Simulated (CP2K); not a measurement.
# C2HCl2FSn (SMILES C#[C][Sn]([F])([Cl])[Cl]): PM6

Aim: the energy change on altering one bond length of C2HCl2FSn at PM6, from 2 runs. 

The calculation is run with CP2K 2026.2.

5 further runs of the same task are left out: 4 that didn't finish, 1 set aside as unsound or not needed.

### 1 The structure to begin with

C2HCl2FSn: 7 atoms, total charge 0, spin state singlet. SMILES: `C#[C][Sn]([F])([Cl])[Cl]`. Geometry: a rough force-field guess.

Bond lengths: C1–C2 1.266 Å, C2–Sn3 2.121 Å, Sn3–F4 1.875 Å, Sn3–Cl5 2.344 Å, Sn3–Cl6 2.367 Å, C1–H7 1.027 Å. Angles: C1–C2–Sn3 178.7°, C2–Sn3–F4 107.1°, C2–Sn3–Cl5 108.8°, C2–Sn3–Cl6 108.2°, F4–Sn3–Cl5 111.5°, F4–Sn3–Cl6 111.1°, Cl5–Sn3–Cl6 110.0°, C2–C1–H7 176.3°.

### 2 Energy and forces at PM6

Input file job.py:

```python
import numpy as np
from ase import Atoms
from ase.calculators.cp2k import CP2K

atoms = Atoms(['C', 'C', 'Sn', 'F', 'Cl', 'Cl', 'H'],
              positions=[(2.162200, -0.685900, -0.178800),
                         (0.951000, -0.328500, -0.094300),
                         (-1.090700, 0.224100, 0.061600),
                         (-2.103400, -1.340800, -0.136800),
                         (-1.583000, 1.783400, -1.618200),
                         (-1.433200, 1.195400, 2.192800),
                         (3.158400, -0.915600, -0.272000)])
atoms.set_cell([21.3, 19.1, 19.8])
atoms.center()
cp2k_input = """
&FORCE_EVAL
   METHOD Quickstep
   &DFT
      &QS
         METHOD PM6
         EPS_DEFAULT 1.0E-10
         &SE
            &COULOMB
               CUTOFF [angstrom] 50
               RC_RANGE [angstrom] 0
            &END COULOMB
            &EXCHANGE
               CUTOFF [angstrom] 50
               RC_RANGE [angstrom] 0
            &END EXCHANGE
         &END SE
      &END QS
      &POISSON
         PERIODIC NONE
         POISSON_SOLVER ANALYTIC
      &END POISSON
      &SCF
         SCF_GUESS ATOMIC
         EPS_SCF 1.0E-06
         MAX_SCF 150
         ADDED_MOS 8
         &DIAGONALIZATION
            ALGORITHM STANDARD
         &END DIAGONALIZATION
         &MIXING
            METHOD DIRECT_P_MIXING
            ALPHA 0.4
         &END MIXING
      &END SCF
      &PRINT
         &MOMENTS
            PERIODIC F
            REFERENCE COM
            MAX_MOMENT 1
         &END MOMENTS
         &MO ON
            ENERGIES T
            OCCUPATION_NUMBERS T
            NDIGITS 6
            &EACH
               QS_SCF 0
            &END EACH
            ADD_LAST NUMERIC
         &END MO
         &HIRSHFELD OFF
         &END HIRSHFELD
      &END PRINT
   &END DFT
   &SUBSYS
   &END SUBSYS
&END FORCE_EVAL
"""
calc = CP2K(command="cp2k.psmp -s", label="qs", inp=cp2k_input, basis_set=None, basis_set_file=None, potential_file=None, pseudo_potential=None, xc=None, cutoff=None, max_scf=None, charge=None, uks=False,
            force_eval_method=None, print_level="LOW", poisson_solver=None, stress_tensor=False)
atoms.calc = calc
e = atoms.get_potential_energy()
f = atoms.get_forces()
print(f"energy = {e:.6f} eV")
print("forces (eV/angstrom):")
for s, v in zip(atoms.get_chemical_symbols(), f):
    print(f"{s:2s} {v[0]:10.5f} {v[1]:10.5f} {v[2]:10.5f}")
```

Started as:

```bash
$ OMP_NUM_THREADS=1 python job.py
```

Output:

```text
energy = -1312.962161 eV
forces (eV/angstrom):
C    -6.73751    2.18321    0.39827
C     4.77209   -1.53679   -0.29818
Sn    3.39903    2.02451    0.41990
F    -1.45019   -1.88976   -0.23581
Cl   -0.03371   -0.33254    0.32848
Cl   -0.02525   -0.31906   -0.64912
H     0.07555   -0.12957    0.03645
```

qs.out:

```text
CP2K| version string:                                       CP2K version 2026.2
 CP2K| Input file name                                                    qs.inp

 GLOBAL| Basis set file name                                           BASIS_SET
 GLOBAL| Potential file name                                           POTENTIAL
 GLOBAL| Coordinate file name                                      __STD_INPUT__
 GLOBAL| Method name                                                        CP2K
 GLOBAL| Project name                                                         qs
 GLOBAL| Run type                                                   ENERGY_FORCE
 GLOBAL| FFT library                                                       FFTW3
 GLOBAL| Diagonalization library                                       ScaLAPACK
 GLOBAL| Global print level                                                  LOW
 GLOBAL| Total number of message passing processes                             1
 GLOBAL| Number of threads for this process                                    1
 GLOBAL| CPU model name                                                  UNKNOWN

 GENERATE|  Preliminary Number of Bonds generated:                             0
 GENERATE|  Achieved consistency in connectivity generation.

 *** WARNING in qs_kind_types.F:2264 :: Information provided in the input ***
[... 5 lines left out ...]
 *** WARNING in qs_kind_types.F:2264 :: Information provided in the input ***
[... 5 lines left out ...]
 *** WARNING in qs_kind_types.F:2264 :: Information provided in the input ***
[... 75 lines left out ...]
  *** SCF run converged in    17 steps ***
[... 9 lines left out ...]
  Heat of formation [kcal/mol]:                               -56.53681405560413
[... 14 lines left out ...]
 SE_DIPOLE| Moment [a.u.]          -0.94500464       0.34579012       0.15739761
[... 1 line left out ...]
 SE_DIPOLE| Derivative [a.u.]       0.00000000       0.00000000       0.00000000
[... 27 lines left out ...]
 -------------------------------------------------------------------------------
```

It took 1.5 s on 1 thread of Arm Neoverse N1, shared host; peak memory 0.14 GiB.

### 3 The distorted shape

Input file job.py:

```python
import numpy as np
from ase import Atoms
from ase.calculators.cp2k import CP2K

atoms = Atoms(['C', 'C', 'Sn', 'F', 'Cl', 'Cl', 'H'],
              positions=[(2.404454, -0.757384, -0.195701),
                         (0.951000, -0.328500, -0.094300),
                         (-1.090700, 0.224100, 0.061600),
                         (-2.103400, -1.340800, -0.136800),
                         (-1.583000, 1.783400, -1.618200),
                         (-1.433200, 1.195400, 2.192800),
                         (3.400654, -0.987084, -0.288901)])
atoms.set_cell([21.5, 19.1, 19.8])
atoms.center()
cp2k_input = """
&FORCE_EVAL
 METHOD QS
 &DFT
  &QS
   METHOD PM6
   EPS_DEFAULT 1.0E-10
   &SE
    &COULOMB
     CUTOFF [angstrom] 50
     RC_RANGE [angstrom] 0
    &END COULOMB
    &EXCHANGE
     CUTOFF [angstrom] 50
     RC_RANGE [angstrom] 0
    &END EXCHANGE
   &END SE
  &END QS
  &POISSON
   PERIODIC NONE
   POISSON_SOLVER ANALYTIC
  &END POISSON
  &SCF
   SCF_GUESS ATOMIC
   EPS_SCF 1.0E-06
   MAX_SCF 150
   ADDED_MOS 8
   &DIAGONALIZATION
    ALGORITHM STANDARD
   &END DIAGONALIZATION
   &MIXING
    METHOD DIRECT_P_MIXING
    ALPHA 0.4
   &END MIXING
  &END SCF
  &PRINT
   &MOMENTS
    PERIODIC F
    REFERENCE COM
    MAX_MOMENT 1
   &END MOMENTS
   &MO ON
    ENERGIES T
    OCCUPATION_NUMBERS T
    NDIGITS 6
    &EACH
     QS_SCF 0
    &END EACH
    ADD_LAST NUMERIC
   &END MO
   &HIRSHFELD OFF
   &END HIRSHFELD
  &END PRINT
 &END DFT
 &SUBSYS
 &END SUBSYS
&END FORCE_EVAL
"""
cp2k = CP2K(command="cp2k.psmp -s", label="run", inp=cp2k_input, basis_set=None, basis_set_file=None, potential_file=None, pseudo_potential=None, xc=None, cutoff=None, max_scf=None, charge=None, uks=False,
            force_eval_method=None, print_level="LOW", poisson_solver=None, stress_tensor=False)
atoms.calc = cp2k
print("E / eV:", round(atoms.get_potential_energy(), 6))
forces = atoms.get_forces()
print(np.array2string(forces, precision=5, suppress_small=True))
print("largest force / (eV/A): %.4f" % np.linalg.norm(forces, axis=1).max())
```

Started as:

```bash
$ OMP_NUM_THREADS=1 python job.py
```

Output:

```text
E / eV: -1309.436546
[[-16.53965   4.95745   1.12401]
 [ 14.73308  -4.39124  -1.0242 ]
 [  3.69626   1.94234   0.40262]
 [ -1.45029  -1.89972  -0.2378 ]
 [ -0.02735  -0.33617   0.33081]
 [ -0.02055  -0.32     -0.65058]
 [ -0.39151   0.04734   0.05514]]
largest force / (eV/A): 17.3032
```

run.out:

```text
CP2K| version string:                                       CP2K version 2026.2
 CP2K| Input file name                                                   run.inp

 GLOBAL| Basis set file name                                           BASIS_SET
 GLOBAL| Potential file name                                           POTENTIAL
 GLOBAL| Coordinate file name                                      __STD_INPUT__
 GLOBAL| Method name                                                        CP2K
 GLOBAL| Project name                                                        run
 GLOBAL| Run type                                                   ENERGY_FORCE
 GLOBAL| FFT library                                                       FFTW3
 GLOBAL| Diagonalization library                                       ScaLAPACK
 GLOBAL| Global print level                                                  LOW
 GLOBAL| Total number of message passing processes                             1
 GLOBAL| Number of threads for this process                                    1
 GLOBAL| CPU model name                                                  UNKNOWN

 GENERATE|  Preliminary Number of Bonds generated:                             0
 GENERATE|  Achieved consistency in connectivity generation.

 *** WARNING in qs_kind_types.F:2264 :: Information provided in the input ***
[... 5 lines left out ...]
 *** WARNING in qs_kind_types.F:2264 :: Information provided in the input ***
[... 5 lines left out ...]
 *** WARNING in qs_kind_types.F:2264 :: Information provided in the input ***
[... 79 lines left out ...]
  *** SCF run converged in    21 steps ***
[... 9 lines left out ...]
  Heat of formation [kcal/mol]:                                24.76580247683886
[... 14 lines left out ...]
 SE_DIPOLE| Moment [a.u.]          -0.98496980       0.35183127       0.16072379
[... 1 line left out ...]
 SE_DIPOLE| Derivative [a.u.]       0.00000000       0.00000000       0.00000000
[... 27 lines left out ...]
 -------------------------------------------------------------------------------
```

Run time: 1.5 s. Hardware: 1 thread of Arm Neoverse N1, shared host; peak memory 0.14 GiB.

### 4 What came out

Level: PM6.

| quantity | value |
| --- | --- |
| first shape: total energy | -48.25047 Eh |
| first shape: dipole moment | 2.59 D |
| first shape: HOMO energy | -11.63 eV |
| first shape: LUMO energy | -2.24 eV |
| first shape: HOMO–LUMO gap | 9.39 eV |
| first shape: heat of formation | -56.5 kcal/mol |
| distorted shape: total energy | -48.12091 Eh |
| distorted shape: dipole moment | 2.69 D |
| distorted shape: HOMO energy | -10.14 eV |
| distorted shape: LUMO energy | -2.29 eV |
| distorted shape: HOMO–LUMO gap | 7.85 eV |
| distorted shape: heat of formation | 24.8 kcal/mol |
| energy change with the C1–C2 bond stretched from 1.266 to 1.519 Å | 3.526 eV |

What this shows: With the C1–C2 bond stretched from 1.266 to 1.519 Å the energy rises by 3.53 eV (81 kcal/mol). The first shape isn't relaxed at this level, so the change isn't measured from a minimum.
